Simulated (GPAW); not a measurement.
ZnHgO2:

```xyz
4
Lattice="4.0092 0.0000 0.0000 0.0000 4.0092 0.0000 0.0000 0.0000 3.3046" Properties=species:S:1:pos:R:3 pbc="T T T"
Zn    0.0000    0.0000    0.0000
Hg    2.0046    2.0046    1.6523
O     2.0046    0.0000    0.0000
O     0.0000    2.0046    0.0000
```

The cell was built by a generator and needn't be a form met in nature.

```yaml
Program: GPAW 26.7.0
Task: relaxation of cell and atoms
Functional: RPBE
Potentials_or_basis: the program's PAW data sets (release 1.2.1) made for this functional
Cutoff: 800 eV
Basis: pw
k_mesh: 5 × 5 × 6
Occupations: fermi-dirac, width 0.05 eV
Spin: no spin polarisation
```

At the start: pressure 4.9 GPa; volume 13.28 Å³/atom.

**Question.** Where does the relaxation end?

**Answer.** Over 8 steps the energy falls by 8.6 meV/atom and the volume is 13.87 Å³/atom (+4.5 %); space group P4/mmm (No. 123, to 0.05 Å).

The path:
| step | energy change (eV) | largest force (eV/Å) | pressure (GPa) | volume (Å³) |
| --- | --- | --- | --- | --- |
| 1 | 0.0000 | 0.0000 | 4.87 | 53.12 |
| 2 | -0.0070 | 0.0000 | 4.29 | 53.35 |
| 3 | -0.0333 | 0.0000 | 0.30 | 55.11 |
| 4 | -0.0335 | 0.0000 | 0.09 | 55.22 |
| 5 | -0.0336 | 0.0000 | 0.00 | 55.28 |
| 6 | -0.0339 | 0.0000 | -0.17 | 55.40 |
| 7 | -0.0342 | 0.0000 | -0.24 | 55.49 |
| 8 | -0.0344 | 0.0000 | -0.16 | 55.50 |

Final structure:
```
Zn Hg O
1.0
     4.06550    0.00000    0.00000
     0.00000    4.06550    0.00000
     0.00000    0.00000    3.35781
Zn Hg O
1 1 2
Direct
  0.00000 0.00000 0.00000
  0.50000 0.50000 0.50000
  0.50000 0.00000 0.00000
  0.00000 0.50000 0.00000
```

Caveat: the real-space grid changes only in steps as the cell moves.

The RPBE cell relaxation behind this (4 atoms in its input) took 5 min (wall time) on one thread of Arm Neoverse V1. The host was shared, so the time is rough.
